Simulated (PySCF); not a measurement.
# C₇H₅O₂S−: NMR shifts and electronic excitations in gas and solvents, part 2 of 2

PySCF 2.14.0. Atoms count from 0. Earlier steps stand in the parts before.

## (5) Excited states and response: CAM-B3LYP/def2-SVPD

The job: settings as JSON, then the geometry in Å.

```
{"job": {"kind": "uv", "xc": "CAM-B3LYP", "basis": "def2-SVPD", "dynamic": true, "nstates": 6, "ntriplets": 0}, "charge": -1, "multiplicity": 1}
O      3.020189    -0.255608     0.017095
C      1.953543    -1.006114    -0.166910
O      2.061007    -2.194413    -0.411059
C      0.605024    -0.346619    -0.060134
C     -0.485785    -1.205921    -0.265176
C     -1.799710    -0.768247    -0.202032
C     -2.035755     0.585448     0.078852
C     -0.978011     1.452432     0.284464
C      0.381184     1.036794     0.225561
S      1.621042     2.217009     0.499365
H     -0.240234    -2.248830    -0.479692
H     -2.628957    -1.461583    -0.366696
H     -3.061793     0.964755     0.137853
H     -1.160928     2.507695     0.503803
H      2.735793     0.708177     0.210497
```

Method: TDDFT CAM-B3LYP/def2-SVPD, vertical, gas phase, core orbitals frozen in the response.

What it wrote:

```text
coarse grid: 14504 points
cycle   1  E = -817.5686200708  dE =  1.971e+00  |g| = 9.961e-01  |ddm| = 1.729e+01
cycle   2  E = -817.3943243946  dE =  1.743e-01  |g| = 1.459e+00  |ddm| = 5.371e+00
cycle   3  E = -817.7759165010  dE = -3.816e-01  |g| = 1.782e-01  |ddm| = 3.383e+00
cycle   4  E = -817.7819526666  dE = -6.036e-03  |g| = 7.881e-02  |ddm| = 8.039e-01
cycle   5  E = -817.7830509105  dE = -1.098e-03  |g| = 2.379e-02  |ddm| = 2.409e-01
cycle   6  E = -817.7831799542  dE = -1.290e-04  |g| = 4.543e-03  |ddm| = 8.495e-02
cycle   7  E = -817.7831848088  dE = -4.855e-06  |g| = 2.118e-03  |ddm| = 2.990e-02
final grid: 139480 points
cycle   8  E = -817.9099551027  dE = -3.853e-05  |g| = 3.878e-03  |ddm| = 2.553e-01
cycle   9  E = -817.9099527272  dE =  2.376e-06  |g| = 5.027e-03  |ddm| = 3.460e-02
cycle  10  E = -817.9099590869  dE = -6.360e-06  |g| = 4.757e-04  |ddm| = 1.700e-02
cycle  11  E = -817.9099591299  dE = -4.303e-08  |g| = 2.559e-04  |ddm| = 2.172e-03
cycle  12  E = -817.9099591461  dE = -1.616e-08  |g| = 7.431e-05  |ddm| = 1.064e-03
cycle  13  E = -817.9099591475  dE = -1.407e-09  |g| = 2.844e-05  |ddm| = 2.959e-04
cycle  14  E = -817.9099591478  dE = -2.469e-10  |g| = 9.416e-06  |ddm| = 1.271e-04
converged SCF energy = -817.9099591478

Static polarisability (au): isotropic 126.205, principal 73.998 140.939 163.677

Singlet excitations
state   eV       nm        f      main configurations
  1   3.7076    334.4   0.08491   H->L 0.96
  2   4.1066    301.9   0.00000   H-1->L 0.88, H-1->L+2 0.10
  3   4.4325    279.7   0.21265   H->L+2 0.93
  4   4.8176    257.4   0.01071   H->L+1 0.85
  5   4.9036    252.8   0.00107   H-1->L+2 0.86, H-1->L 0.11
  6   5.0889    243.6   0.02785   H->L+4 0.89
```

Wall time 2.6 min (1 thread of Arm Neoverse N1, shared host); peak memory 1.2 GiB.

The orbitals next to the gap, with their largest atomic shares:

```tsv
orbital	eV	atoms
HOMO−3	-5.40	O2 68 %, C1 10 %, C3 8 %
HOMO−2	-5.00	C4 19 %, C6 18 %, C3 18 %
HOMO−1	-3.52	S9 67 %, O0 9 %, C8 8 %
HOMO	-2.79	S9 54 %, C8 12 %, C5 9 %
LUMO	3.61	C6 16 %, C3 14 %, C1 12 %
LUMO+1	4.34	C6 19 %, C5 16 %, H12 16 %
LUMO+2	4.38	C8 20 %, C5 16 %, C4 16 %
```

With each of the 6 states as a Gaussian band of 0.4 eV half-width at 1/e, the curve within the window shown has maxima at 279 nm (ε 9,000) L/(mol cm). Beyond the last state computed it falls off for lack of states. The curve at chosen wavelengths:

nm, ε (L/mol/cm) and a bar:
```
      230        737 #
      237       1330 ###
      243       1952 ######
      250       2973 #########
      257       4522 ###############
      264       6459 #####################
      270       7966 ###########################
      277       8930 ##############################
      284       8766 #############################
      290       7915 ##########################
      297       6587 ######################
      304       5395 ##################
      311       4599 ###############
      317       4228 #############
      324       4014 #############
      331       3857 ############
      338       3625 ###########
      344       3330 ##########
      351       2887 #########
      358       2386 #######
      364       1955 ######
      371       1491 ####
      378       1095 ###
      385        778 #
      391        566 #
      398        382
```

Ground-state properties from the same run:

```tsv
property	computed
polarisability (Å³)	18.70
HOMO–LUMO gap (eV)	6.40
−ε(HOMO) (eV)	2.79
C6 with itself (au)	5145
```

## (6) Excited states and response: CAM-B3LYP/def2-SVPD in acetone

Same as in step 5 but for these lines:

```diff
@@ -1,2 +1,2 @@
-{"job": {"kind": "uv", "xc": "CAM-B3LYP", "basis": "def2-SVPD", "dynamic": true, "nstates": 6, "ntriplets": 0}, "charge": -1, "multiplicity": 1}
+{"job": {"kind": "uv", "xc": "CAM-B3LYP", "basis": "def2-SVPD", "solvent": "acetone", "nstates": 6, "ntriplets": 0}, "charge": -1, "multiplicity": 1}
 O      3.020189    -0.255608     0.017095
```

Method: TDDFT CAM-B3LYP/def2-SVPD, vertical, IEF-PCM acetone (non-equilibrium linear response), core orbitals frozen in the response.

What it wrote:

```text
coarse grid: 14504 points
cycle   1  E = -817.6615437729  dE =  1.878e+00  |g| = 9.783e-01  |ddm| = 1.748e+01
cycle   2  E = -817.5201140216  dE =  1.414e-01  |g| = 1.372e+00  |ddm| = 4.947e+00
cycle   3  E = -817.8571252140  dE = -3.370e-01  |g| = 1.419e-01  |ddm| = 3.130e+00
cycle   4  E = -817.8606713796  dE = -3.546e-03  |g| = 6.892e-02  |ddm| = 5.436e-01
cycle   5  E = -817.8614860309  dE = -8.147e-04  |g| = 2.002e-02  |ddm| = 1.635e-01
cycle   6  E = -817.8615764344  dE = -9.040e-05  |g| = 3.800e-03  |ddm| = 6.440e-02
cycle   7  E = -817.8615803750  dE = -3.941e-06  |g| = 1.579e-03  |ddm| = 2.689e-02
final grid: 139480 points
cycle   8  E = -817.9882762098  dE = -3.981e-05  |g| = 3.007e-03  |ddm| = 2.473e-01
cycle   9  E = -817.9882761574  dE =  5.243e-08  |g| = 3.233e-03  |ddm| = 2.486e-02
cycle  10  E = -817.9882786960  dE = -2.539e-06  |g| = 4.339e-04  |ddm| = 1.022e-02
cycle  11  E = -817.9882787319  dE = -3.589e-08  |g| = 2.389e-04  |ddm| = 1.832e-03
cycle  12  E = -817.9882787459  dE = -1.399e-08  |g| = 5.009e-05  |ddm| = 7.932e-04
cycle  13  E = -817.9882787466  dE = -6.985e-10  |g| = 2.767e-05  |ddm| = 2.317e-04
converged SCF energy = -817.9882787466

Static polarisability (au): isotropic 179.190, principal 104.983 199.174 233.412

Singlet excitations
state   eV       nm        f      main configurations
  1   3.8596    321.2   0.14453   H->L 0.96
  2   4.3992    281.8   0.00000   H-1->L 0.91
  3   4.6710    265.4   0.21400   H->L+1 0.92
  4   5.3532    231.6   0.06154   H->L+2 0.76, H->L+4 0.10
  5   5.3669    231.0   0.00002   H-1->L+1 0.81
  6   5.4735    226.5   0.00040   H-3->L 0.75, H-3->L+8 0.08
```

It took 2 min on 1 thread of Arm Neoverse N1, shared host; peak memory 1.3 GiB.

In short: HOMO -6.55 eV, LUMO 0.07 eV; lowest singlet 3.86 eV.

## (7) Ultraviolet spectrum: CAM-B3LYP/def2-SVPD in chloroform

Same as in step 6 but for these lines:

```diff
@@ -1,2 +1,2 @@
-{"job": {"kind": "uv", "xc": "CAM-B3LYP", "basis": "def2-SVPD", "solvent": "acetone", "nstates": 6, "ntriplets": 0}, "charge": -1, "multiplicity": 1}
+{"job": {"kind": "uv", "xc": "CAM-B3LYP", "basis": "def2-SVPD", "solvent": "chloroform", "nstates": 6, "ntriplets": 0}, "charge": -1, "multiplicity": 1}
 O      3.020189    -0.255608     0.017095
```

Method: TDDFT CAM-B3LYP/def2-SVPD, vertical, IEF-PCM chloroform (non-equilibrium linear response), core orbitals frozen in the response.

What it wrote:

```text
coarse grid: 14504 points
cycle   1  E = -817.6443485247  dE =  1.896e+00  |g| = 9.818e-01  |ddm| = 1.744e+01
cycle   2  E = -817.4955266389  dE =  1.488e-01  |g| = 1.391e+00  |ddm| = 4.984e+00
cycle   3  E = -817.8417919626  dE = -3.463e-01  |g| = 1.494e-01  |ddm| = 3.178e+00
cycle   4  E = -817.8457938848  dE = -4.002e-03  |g| = 7.058e-02  |ddm| = 5.925e-01
cycle   5  E = -817.8466515143  dE = -8.576e-04  |g| = 2.076e-02  |ddm| = 1.757e-01
cycle   6  E = -817.8467486653  dE = -9.715e-05  |g| = 3.985e-03  |ddm| = 6.740e-02
cycle   7  E = -817.8467527304  dE = -4.065e-06  |g| = 1.720e-03  |ddm| = 2.749e-02
final grid: 139480 points
cycle   8  E = -817.9734681100  dE = -3.954e-05  |g| = 3.196e-03  |ddm| = 2.490e-01
cycle   9  E = -817.9734676566  dE =  4.534e-07  |g| = 3.618e-03  |ddm| = 2.671e-02
cycle  10  E = -817.9734708829  dE = -3.226e-06  |g| = 4.446e-04  |ddm| = 1.165e-02
cycle  11  E = -817.9734709205  dE = -3.760e-08  |g| = 2.407e-04  |ddm| = 1.929e-03
cycle  12  E = -817.9734709348  dE = -1.433e-08  |g| = 5.347e-05  |ddm| = 8.447e-04
cycle  13  E = -817.9734709356  dE = -7.421e-10  |g| = 2.768e-05  |ddm| = 2.337e-04
converged SCF energy = -817.9734709356

Static polarisability (au): isotropic 163.065, principal 93.179 182.210 213.807

Singlet excitations
state   eV       nm        f      main configurations
  1   3.8042    325.9   0.14893   H->L 0.96
  2   4.3219    286.9   0.00000   H-1->L 0.90, H-1->L+1 0.09
  3   4.5818    270.6   0.24256   H->L+1 0.93
  4   5.2484    236.2   0.00267   H-1->L+1 0.86, H-1->L 0.08
  5   5.2910    234.3   0.05265   H->L+2 0.74, H->L+4 0.09
  6   5.4182    228.8   0.00030   H-3->L 0.83, H-3->L+9 0.10
```

Run time: 2 min. Hardware: 1 thread of Arm Neoverse N1, shared host; peak memory 1.4 GiB.

In short: HOMO -5.88 eV, LUMO 0.68 eV; lowest singlet 3.80 eV.

## (8) Run by run: NMR shifts

Shifts (ppm) of some atoms, chosen among heavy atoms and hydrogens apart, with basis size and wall time:

```tsv
run	C8	C6	C5	H12	H11	O2	S9	functions	time
PBE0/pcSseg-1 in acetone	169.9	136.9	123.3	7.24	6.91	370.7	-24	202	73 s
PBE0/pcSseg-1 in chloroform	171.6	135.0	121.1	7.01	6.69	372.2	-10	202	61 s
```

The continuum's effect on the ground state:

```tsv
solvent	ε	polarisation energy (Eh)
chloroform	4.71	-0.0670
acetone	20.49	-0.0838
```

## (9) Comparing the runs: electronic excitations

Excitations and ground-state properties, with basis size and wall time:

```tsv
run	lowest singlet (eV)	brightest (eV)	f	gap (eV)	α (Å³)	functions	time
CAM-B3LYP/def2-SVPD	3.71	4.43	0.213	6.40	18.70	253	2.6 min
CAM-B3LYP/def2-SVPD in acetone	3.86	4.67	0.214	6.62	26.55	253	2 min
CAM-B3LYP/def2-SVPD in chloroform	3.80	4.58	0.243	6.57	24.16	253	2 min
```

The continuum's effect on the ground state:

```tsv
solvent	ε	polarisation energy (Eh)
chloroform	4.71	-0.0660
acetone	20.49	-0.0828
```

## (10) What came out

This closing draws on all 2 parts.

| quantity | value |
| --- | --- |
| point group | Cs |
| rotational constants (main isotopes) | 1.50, 1.22, 0.67 GHz |
| ¹³C shifts against TMS (PBE0/pcSseg-1, acetone) | 176.0, 169.9, 143.5, 138.9, 136.9, 133.1, 123.3 ppm |
| ¹H shifts against TMS (PBE0/pcSseg-1, acetone) | 16.12, 8.33, 7.53, 7.24, 6.91 ppm |
| ¹⁷O shifts against H2O (PBE0/pcSseg-1, acetone) | 370.7, 233.5 ppm |
| ³³S shifts against CS2 (PBE0/pcSseg-1, acetone) | -24 ppm |
| lowest singlet (CAM-B3LYP/def2-SVPD) | 3.71 eV (334 nm), f = 0.085 |
| brightest single state of those computed | state 3, 4.43 eV, f = 0.213 |
| range of the shift of S9 | -24 to -10 ppm |
| range of the lowest singlet | 3.71 to 3.86 eV |

In words: The optimisation took 13 steps and gained 0.168 eV; among the close pairs (by a distance rule), S9–H14 changed most, from 1.843 to 1.898 Å. Shifts at one fixed geometry are not the observed spectrum, which averages over the motion. At PBE0/pcSseg-1: Shielding is most anisotropic at O2 (span 549 ppm, paramagnetic term -433 ppm). NICS(1)zz of -22 ppm above the planar ring from C3 marks a diatropic (aromatic) ring current. The lowest singlet, at 3.71 eV, is HOMO→LUMO 0.96 and is bright; of the 6 states computed, the strongest absorption comes from state 3 at 4.43 eV. The lowest singlet lies above −ε(HOMO); no detachment energy was computed, so the anion's states may not be bound. In ppm, S9 moves most: its shift spreads over 14 ppm, from -24 (PBE0/pcSseg-1 in acetone) to -10 (PBE0/pcSseg-1 in chloroform). The continuum holds electrostatics alone: no hydrogen bonds to the solvent, and the gas-phase geometry is kept. The lowest singlet runs from 3.71 eV (CAM-B3LYP/def2-SVPD) to 3.86 eV (CAM-B3LYP/def2-SVPD in acetone), while the orbital gap spans 6.40 to 6.62 eV. The lowest state need not be the same one in every run.
